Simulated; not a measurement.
# C2H5NO2Si: the cost of one run

Program: an electronic-structure code. Level of theory: RKS revPBE-D4/STO-3G. These are calculated values, not measurements.

## (1) The starting structure

Bond lengths: N1–C2 1.335 Å, C2–O3 1.369 Å, O3–C4 1.409 Å, C4–Si5 1.918 Å, C2–O6 1.348 Å, C4–O6 1.387 Å, N1–H7 1.014 Å, C4–H8 1.122 Å, Si5–H9 1.547 Å, Si5–H10 1.478 Å, Si5–H11 1.469 Å. Angles (14 of 18 angles, heavy atoms first): N1–C2–O3 133.6°, N1–C2–O6 131.2°, O3–C2–O6 95.2°, C2–O3–C4 85.7°, O3–C4–Si5 116.3°, O3–C4–O6 91.7°, Si5–C4–O6 118.3°, C2–O6–C4 87.4°, C2–N1–H7 105.6°, O3–C4–H8 108.8°, Si5–C4–H8 109.4°, O6–C4–H8 111.1°, C4–Si5–H9 110.2°, C4–Si5–H10 109.5°.

Coordinates:

```xyz
11

N     2.0731   -2.0736    0.0162
C     0.9629   -1.3322    0.0495
O    -0.0476   -1.1033   -0.8455
C    -0.5874   -0.2549    0.1419
Si   -0.8904    1.5669   -0.3769
O     0.4617   -0.5267    1.0076
H     2.5337   -1.9140    0.9048
H    -1.5469   -0.7006    0.5164
H    -1.3483    2.4009    0.8431
H     0.3817    2.1690   -0.8289
H    -1.9272    1.7116   -1.4078
```

## (2) Relaxing the start

input.yaml

```yaml
crystal:
  periodic: [false, false, false]
  atoms:
    - { symbol: "N", position_ang: [2.0731, -2.0736, 0.0162] }
    - { symbol: C, position_ang: [0.9629, -1.3322, 0.0495] }
    - { symbol: O, position_ang: [-0.0476, -1.1033, -0.8455] }
    - { symbol: C, position_ang: [-0.5874, -0.2549, 0.1419] }
    - { symbol: Si, position_ang: [-0.8904, 1.5669, -0.3769] }
    - { symbol: O, position_ang: [0.4617, -0.5267, 1.0076] }
    - { symbol: H, position_ang: [2.5337, -1.914, 0.9048] }
    - { symbol: H, position_ang: [-1.5469, -0.7006, 0.5164] }
    - { symbol: H, position_ang: [-1.3483, 2.4009, 0.8431] }
    - { symbol: H, position_ang: [0.3817, 2.169, -0.8289] }
    - { symbol: H, position_ang: [-1.9272, 1.7116, -1.4078] }
basis:
  gaussian: { orbitals: STO-3G }
hamiltonian:
  xc: revpbe
  dispersion: d4
relax:
  f_tol: 0.02
  max_steps: 40
scf:
  lower_state_search: "off"
output:
  orbitals: {}
```

The run is started by

```sh
> dft run input.yaml --threads 1 --pin off --max-ram 2048MiB --backend cpu --events-out ev --progress --plain --runs-dir out
```

What time and memory should one allow on 1 thread of Arm Neoverse V1, shared host?

About 16 s, with a peak of 0.14 GiB.
